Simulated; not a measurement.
# SnH− (singlet): inputs that go wrong at distance Sn1–H2 = 2.864 Å

3 inputs are run for SnH− (singlet) as typed; the log has to tell whether the result can be used and what must change.

The runs use an electronic-structure code, Gaussian basis; the settings change from run to run.

19 further runs of the same task are left out: 11 that didn't finish, 8 set aside as unsound or not needed. Runs told in other sessions of the task aren't counted.

## (1) What is computed

The geometry derives from a PBE0/def2-TZVPD stationary point (not a proven minimum). One bond is set to the value named and the two fragments are kept rigid. No spin-orbit coupling is included. Elements past krypton take def2 core potentials.

2 atoms, charge -1, spin multiplicity 1.

Atoms are counted from 1 here; the program's logs count them from 0.

No contacts short enough for the rule that draws bonds.

As a file:

```
Sn    0.0000    0.0000    0.0000
H     0.0000    0.0000    2.8640
```

## (2) Attempt 1

The input, in.yaml:

```yaml
crystal:
  periodic: [false, false, false]
  atoms:
    - {symbol: Sn, position_ang: [0.000000, 0.000000, 0.000000]}
    - {symbol: H, position_ang: [0.000000, 0.000000, 2.864000]}
basis:
  gaussian: {orbitals: def2-SVPD, fitting: {mean_field: def2-universal-jkfit}}
total_charge: -1
magnetization: {spin_polarized: false}
correlation: {method: mp4, electrons: all}
scf: {lower_state_search: light}
```

The run is started by

```
$ dft run in.yaml --threads 1 --pin off --events-out ev --progress --plain --max-ram 2393MiB
```

Output:

```text
Error: YAML parse error: error: line 10 column 23: unknown variant `mp4`, expected one of mp2, rpa, ccsd, ccsd_t, bccd, bccd_t, ccsdt, ccsdt_q, ccsdt_q_b, ccsdtq, fci, sc_nevpt2, fic_nevpt4_sd, fic_mrcisd_q, fic_mrcisd_q_relaxed
  --> <input>:10:23
   |
 8 | total_charge: -1
 9 | magnetization: {spin_polarized: false}
10 | correlation: {method: mp4, electrons: all}
   |                       ^ unknown variant `mp4`, expected one of mp2, rpa, ccsd, ccsd_t, bccd, bccd_t, ccsdt, ccsdt_q, ccsdt_q_b, ccsdtq, fci, sc_nevpt2, fic_nevpt4_sd, fic_mrcisd_q, fic_mrcisd_q_relaxed
11 | scf: {lower_state_search: light}
   |
```

Run time: 0.03 s. Hardware: 1 thread of Arm Neoverse N1, shared host.

**Diagnosis.** The run was refused. The method's name isn't one that the program knows. Fix: name one from the list in the message.

## (3) Attempt 2

The input, in.yaml:

```yaml
crystal:
  periodic: [false, false, false]
  atoms:
    - {symbol: Sn, position_ang: [0.000000, 0.000000, 0.000000]}
    - {symbol: H, position_ang: [0.000000, 0.000000, 2.864000]}
basis:
  gaussian: {orbitals: def2-SVPD}
total_charge: -1
hamiltonian: {xc: pbe0}
correlation: {method: fic_mrcisd_q, electrons: outside_noble_gas, active_space: {window: {electrons: 2, orbitals: 2}}}
scf: {lower_state_search: off}
```

Launched as before.

Output:

```text
Error: invalid value for `correlation.active_space`: it starts from restricted Hartree–Fock orbitals; set hamiltonian.xc: hf without magnetization.spin_polarized
```

Wall time 0.03 s (1 thread of Arm Neoverse N1, shared host).

**Diagnosis.** The run was refused. An active space is asked on a functional's orbitals. To mend it, start from Hartree-Fock.

## (4) Attempt 3

The input, in.yaml:

```yaml
crystal:
  periodic: [false, false, false]
  atoms:
    - {symbol: Sn, position_ang: [0.000000, 0.000000, 0.000000]}
    - {symbol: H, position_ang: [0.000000, 0.000000, 2.864000]}
basis:
  gaussian: {orbitals: def2-mTZVP, fitting: {mean_field: def2-universal-jkfit}}
total_charge: -1
correlation: {method: fic_mrcisd_q_relaxed, electrons: outside_noble_gas, active_space: {window: {electrons: 4, orbitals: 7}, states: [{multiplicity: 1, weights: [1, 1, 1, 1]}], root: 1}}
accuracy: high
frozen_core: true
```

Same command.

Output:

```text
Error: YAML parse error: error: line 11 column 1: unknown field `frozen_core`, expected one of crystal, accuracy, basis, kpoints, hamiltonian, magnetization, projection, total_charge, correlation, batch, efield, external_charges, scf, relax, neb, saddle, md, ramp, phonons, dielectric, real_time, elastic, magnetic_configurations, gw, evaluate, workflow, output, checkpoint, execution
  --> <input>:11:1
   |
 9 | correlation: {method: fic_mrcisd_q_relaxed, electrons: outside_no…
10 | accuracy: high
11 | frozen_core: true
   | ^ unknown field `frozen_core`, expected one of crystal, accuracy, basis, kpoints, hamiltonian, magnetization, projection, total_charge, correlation, batch, efield, external_charges, scf, relax, neb, saddle, md, ramp, phonons, dielectric, real_time, elastic, magnetic_configurations, gw, evaluate, workflow, output, checkpoint, execution
```

Run time: 0.03 s. Hardware: 1 thread of Arm Neoverse N1, shared host.

What is wrong: The run was refused. The input holds a key that the program doesn't read here. Fix: remove it or spell it as the reference does.

## (5) How the runs ended

```csv
attempt,level,ended,cause,time
1,'mp4'/def2-SVPD,refused,the method's name isn't one that the program knows,0.03 s
2,"MRCISD+Q(2,2)/def2-SVPD",refused,an active space is asked on a functional's orbitals,0.03 s
3,"MRCISD+Q(relaxed)(4,7)/def2-mTZVP",refused,the input holds a key that the program doesn't read here,0.03 s
```

3 refused.
